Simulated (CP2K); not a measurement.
**SnN2H5OF (SMILES [NH2][Sn]([NH2])([OH])[F]): MNDO**

What is the energy difference between two shapes of SnN2H5OF at MNDO? 

The results are computed with CP2K 2026.2.

6 further runs of the same task are left out: 2 that didn't finish, 4 set aside as unsound or not needed.

### 1 Starting point

The species is SnN2H5OF (10 atoms), meant as a singlet with charge 0. As SMILES, `[NH2][Sn]([NH2])([OH])[F]`. The shape comes from GFN2-xTB, which is rough for such elements, and wasn't checked as a minimum. This is one conformer, not always the lowest.

Bond lengths: N1–Sn2 1.995 Å, Sn2–N3 1.999 Å, Sn2–O4 1.931 Å, Sn2–F5 1.977 Å, N1–H6 1.014 Å, N1–H7 1.015 Å, N3–H8 1.016 Å, N3–H9 1.016 Å, O4–H10 0.958 Å. Some angles: N1–Sn2–N3 113.4°, N1–Sn2–O4 111.9°, N1–Sn2–F5 108.6°, N3–Sn2–O4 111.7°, N3–Sn2–F5 108.9°, O4–Sn2–F5 101.7°, Sn2–N1–H6 111.1°, Sn2–N1–H7 111.6°, Sn2–N3–H8 110.5°, Sn2–N3–H9 109.7°.

### 2 Energy and gradient at MNDO

Contents of calc.inp:

```
&GLOBAL
  PROJECT calc
  RUN_TYPE ENERGY_FORCE
  PRINT_LEVEL MEDIUM
&END GLOBAL

&FORCE_EVAL
  METHOD Quickstep
  &DFT
    &QS
      METHOD MNDO
      EPS_DEFAULT 1.0E-10
      &SE
        &COULOMB
          CUTOFF [angstrom] 50
          RC_RANGE [angstrom] 0
        &END COULOMB
        &EXCHANGE
          CUTOFF [angstrom] 50
          RC_RANGE [angstrom] 0
        &END EXCHANGE
      &END SE
    &END QS
    &POISSON
      PERIODIC NONE
      POISSON_SOLVER ANALYTIC
    &END POISSON
    &SCF
      SCF_GUESS ATOMIC
      EPS_SCF 1.0E-07
      MAX_SCF 100
      ADDED_MOS 4
      &DIAGONALIZATION
        ALGORITHM STANDARD
      &END DIAGONALIZATION
      &MIXING
        METHOD DIRECT_P_MIXING
        ALPHA 0.4
      &END MIXING
    &END SCF
    &PRINT
      &MOMENTS
        PERIODIC F
        REFERENCE COM
        MAX_MOMENT 1
      &END MOMENTS
      &MO ON
        ENERGIES T
        OCCUPATION_NUMBERS T
        NDIGITS 6
        &EACH
          QS_SCF 0
        &END EACH
        ADD_LAST NUMERIC
      &END MO
      &HIRSHFELD OFF
      &END HIRSHFELD
    &END PRINT
  &END DFT
  &SUBSYS
    &CELL
      ABC 20.1 19.7 19.2
      PERIODIC NONE
    &END CELL
    &COORD
      N     -1.768000     0.171480    -0.709930
      Sn     0.096750     0.139370    -0.001470
      N      0.556340    -1.561550     0.943390
      O      1.391840     0.570700    -1.366840
      F      0.321460     1.650160     1.254360
      H     -2.431600    -0.136810    -0.007630
      H     -2.045680     1.106960    -0.989820
      H      0.964100    -1.364270     1.852620
      H      1.260960    -2.067660     0.415190
      H      1.653820     1.491610    -1.389860
    &END COORD
    &TOPOLOGY
      &CENTER_COORDINATES
      &END CENTER_COORDINATES
    &END TOPOLOGY
  &END SUBSYS
  &PRINT
    &FORCES ON
    &END FORCES
  &END PRINT
&END FORCE_EVAL
```

Command:

```sh
$ OMP_NUM_THREADS=1 cp2k.psmp calc.inp > calc.out
```

The program printed:

```text
CP2K| version string:                                       CP2K version 2026.2
[...]
 GLOBAL| Method name                                                        CP2K
[...]
 GLOBAL| Run type                                                   ENERGY_FORCE
[...]
                             - Atoms:                                         10
[...]
                             - Spherical basis functions:                     25
[...]
 Number of electrons:                                                         32
[...]
     1 P_Mix/Diag. 0.40E+00    0.0     0.84373961       -43.6598933560 -4.37E+01
[...]
    23 DIIS/Diag.  0.65E-07    0.0     0.00000010       -50.7640851591 -1.14E-13
  *** SCF run converged in    23 steps ***
  Core-core repulsion energy [eV]:                           2212.53979396096975
  Core Hamiltonian energy [eV]:                             -2308.05354076855474
  Two-electron integral energy [eV]:                        -2571.69452116525417
  Electronic energy [eV]:                                   -3593.90080135118160
  Total energy [eV]:                                        -1381.36100739021185
  Atomic reference energy [eV]:                              1379.16999810396214
  Heat of formation [kcal/mol]:                               -50.52587844885495
[...]
 SE_DIPOLE| Moment [Debye]          0.27450064       0.36027418      -0.22718998
 SE_DIPOLE| Derivative [a.u.]       0.00000000       0.00000000       0.00000000
 ENERGY| Total FORCE_EVAL ( QS ) energy [hartree]            -50.764085159064237
 FORCES| Atomic forces [hartree/bohr]
 FORCES|   Atom     x               y               z               |f|
 FORCES|      1 -2.58454633E-02  5.39457534E-03 -5.08797534E-03   2.68882299E-02
 FORCES|      2 -1.37030991E-04  3.80134400E-02  3.82707738E-02   5.39415658E-02
 FORCES|      3  1.46015922E-02 -1.99236871E-02  1.21348937E-02   2.75211818E-02
 FORCES|      4  2.07833379E-02  2.56093422E-02 -1.66493038E-02   3.69457015E-02
 FORCES|      5 -4.93648645E-03 -2.72554658E-02 -2.16134869E-02   3.51336325E-02
 FORCES|      6  9.30184733E-03  4.48358596E-03 -6.82692003E-03   1.23787618E-02
 FORCES|      7  5.00076276E-03 -1.08783669E-02  5.64676902E-03   1.32375411E-02
 FORCES|      8 -4.18195113E-03 -4.63736575E-04 -1.18555273E-02   1.25800355E-02
 FORCES|      9 -8.05765887E-03  6.91311389E-03  5.99153783E-03   1.21907972E-02
 FORCES|     10 -6.52894948E-03 -2.18928010E-02 -1.07609383E-05   2.28456130E-02
 FORCES| Sum    -2.22044605E-16 -8.32667268E-16 -3.19189120E-16
 FORCES| Total atomic force                                       9.18977846E-16
[...]
```

Wall time 0.24 s (1 thread of Arm Neoverse V2, shared host).

### 3 The distorted shape at the same level

Contents of calc.inp:

```
&GLOBAL
    PROJECT_NAME calc
    RUN_TYPE ENERGY_FORCE
    PRINT_LEVEL MEDIUM
&END GLOBAL

&FORCE_EVAL
    METHOD QUICKSTEP
    &DFT
        &QS
            METHOD MNDO
            EPS_DEFAULT 1.0E-10
            &SE
                &COULOMB
                    CUTOFF [angstrom] 50
                    RC_RANGE [angstrom] 0
                &END COULOMB
                &EXCHANGE
                    CUTOFF [angstrom] 50
                    RC_RANGE [angstrom] 0
                &END EXCHANGE
            &END SE
        &END QS
        &POISSON
            PERIODIC NONE
            POISSON_SOLVER ANALYTIC
        &END POISSON
        &SCF
            SCF_GUESS ATOMIC
            EPS_SCF 1.0E-07
            MAX_SCF 100
            ADDED_MOS 4
            &DIAGONALIZATION
                ALGORITHM STANDARD
            &END DIAGONALIZATION
            &MIXING
                METHOD DIRECT_P_MIXING
                ALPHA 0.4
            &END MIXING
        &END SCF
        &PRINT
            &MOMENTS
                PERIODIC F
                REFERENCE COM
                MAX_MOMENT 1
            &END MOMENTS
            &MO ON
                ENERGIES T
                OCCUPATION_NUMBERS T
                NDIGITS 6
                &EACH
                    QS_SCF 0
                &END EACH
                ADD_LAST NUMERIC
            &END MO
            &HIRSHFELD OFF
            &END HIRSHFELD
        &END PRINT
    &END DFT
    &SUBSYS
        &CELL
            ABC 20.2 19.7 19.2
            PERIODIC NONE
        &END CELL
        &COORD
            N     -1.734331     0.191269    -0.643867
            Sn     0.089877     0.105985    -0.021427
            N      0.503756    -1.582132     0.889651
            O      1.324672     0.522145    -1.383849
            F      0.331670     1.695567     1.316056
            H     -2.456020    -0.123029    -0.018482
            H     -1.939134     0.988871    -1.086310
            H      1.079282    -1.329624     1.832400
            H      1.253970    -2.030672     0.371903
            H      1.764641     1.506087    -1.417132
        &END COORD
        &TOPOLOGY
            &CENTER_COORDINATES
            &END CENTER_COORDINATES
        &END TOPOLOGY
    &END SUBSYS
    &PRINT
        &FORCES ON
        &END FORCES
    &END PRINT
&END FORCE_EVAL
```

Command:

```sh
$ OMP_NUM_THREADS=1 cp2k.psmp -i calc.inp > calc.out 2>&1
```

The program printed:

```text
CP2K| version string:                                       CP2K version 2026.2
[...]
 GLOBAL| Method name                                                        CP2K
[...]
 GLOBAL| Run type                                                   ENERGY_FORCE
[...]
                             - Atoms:                                         10
[...]
                             - Spherical basis functions:                     25
[...]
 Number of electrons:                                                         32
[...]
     1 P_Mix/Diag. 0.40E+00    0.0     0.77469262       -43.7386079936 -4.37E+01
[...]
    23 DIIS/Diag.  0.43E-07    0.0     0.00000006       -50.7099888438  2.84E-14
  *** SCF run converged in    23 steps ***
  Core-core repulsion energy [eV]:                           2207.12602924159819
  Core Hamiltonian energy [eV]:                             -2308.97002112071596
  Two-electron integral energy [eV]:                        -2556.08995982261513
  Electronic energy [eV]:                                   -3587.01500103202352
  Total energy [eV]:                                        -1379.88897179042533
  Atomic reference energy [eV]:                              1379.16999810396214
  Heat of formation [kcal/mol]:                               -16.57992840018829
[...]
 SE_DIPOLE| Moment [Debye]         -0.29940249       0.73688463       0.40693587
 SE_DIPOLE| Derivative [a.u.]       0.00000000       0.00000000       0.00000000
 ENERGY| Total FORCE_EVAL ( QS ) energy [hartree]            -50.709988843803572
 FORCES| Atomic forces [hartree/bohr]
 FORCES|   Atom     x               y               z               |f|
 FORCES|      1 -1.58553181E-02 -5.54460150E-02  1.39806828E-02   5.93389516E-02
 FORCES|      2  1.68237323E-04  7.81145616E-02  7.63108223E-02   1.09202814E-01
 FORCES|      3  7.06907984E-02 -1.85294912E-02  8.12139423E-02   1.09253080E-01
 FORCES|      4  7.75511619E-02  1.09333309E-01 -4.12503489E-02   1.40248160E-01
 FORCES|      5 -7.92909524E-03 -5.35346191E-02 -4.44651056E-02   7.00426414E-02
 FORCES|      6  6.76397152E-03  7.47206980E-03 -4.39601048E-03   1.09958195E-02
 FORCES|      7 -2.06321129E-02  5.09748896E-02 -2.44601357E-02   6.01865574E-02
 FORCES|      8 -4.80511493E-02 -1.48541975E-02 -6.32478450E-02   8.08074875E-02
 FORCES|      9 -1.26895920E-02 -5.62429304E-04 -9.80573563E-04   1.27398429E-02
 FORCES|     10 -5.00169017E-02 -1.02968078E-01  7.29457187E-03   1.14705389E-01
 FORCES| Sum     6.93889390E-16  0.00000000E+00  5.55111512E-16
 FORCES| Total atomic force                                       8.88611995E-16
[...]
```

Run time: 0.22 s. Hardware: 1 thread of Arm Neoverse V2, shared host.

### 4 Outcome

Level: MNDO.

| quantity | value |
| --- | --- |
| first shape: total energy | -50.76409 Eh |
| first shape: dipole moment | 0.51 D |
| first shape: HOMO energy | -11.15 eV |
| first shape: LUMO energy | -1.86 eV |
| first shape: HOMO–LUMO gap | 9.28 eV |
| first shape: heat of formation at this unrelaxed shape | -50.5 kcal/mol |
| first shape: largest force on an atom | 2.774 eV/Å |
| distorted shape: total energy | -50.70999 Eh |
| distorted shape: dipole moment | 0.89 D |
| distorted shape: HOMO energy | -10.86 eV |
| distorted shape: LUMO energy | -1.84 eV |
| distorted shape: HOMO–LUMO gap | 9.02 eV |
| distorted shape: heat of formation at this unrelaxed shape | -16.6 kcal/mol |
| distorted shape: largest force on an atom | 7.212 eV/Å |
| energy change with the atoms displaced | 1.472 eV |

**Reading.** With the atoms displaced the energy rises by 1.47 eV (142 kJ/mol). The first shape isn't relaxed at this level, so the change isn't measured from a minimum. The largest force (first shape) is 2.77 eV/Å: the shape isn't a stationary point for this species at this level.
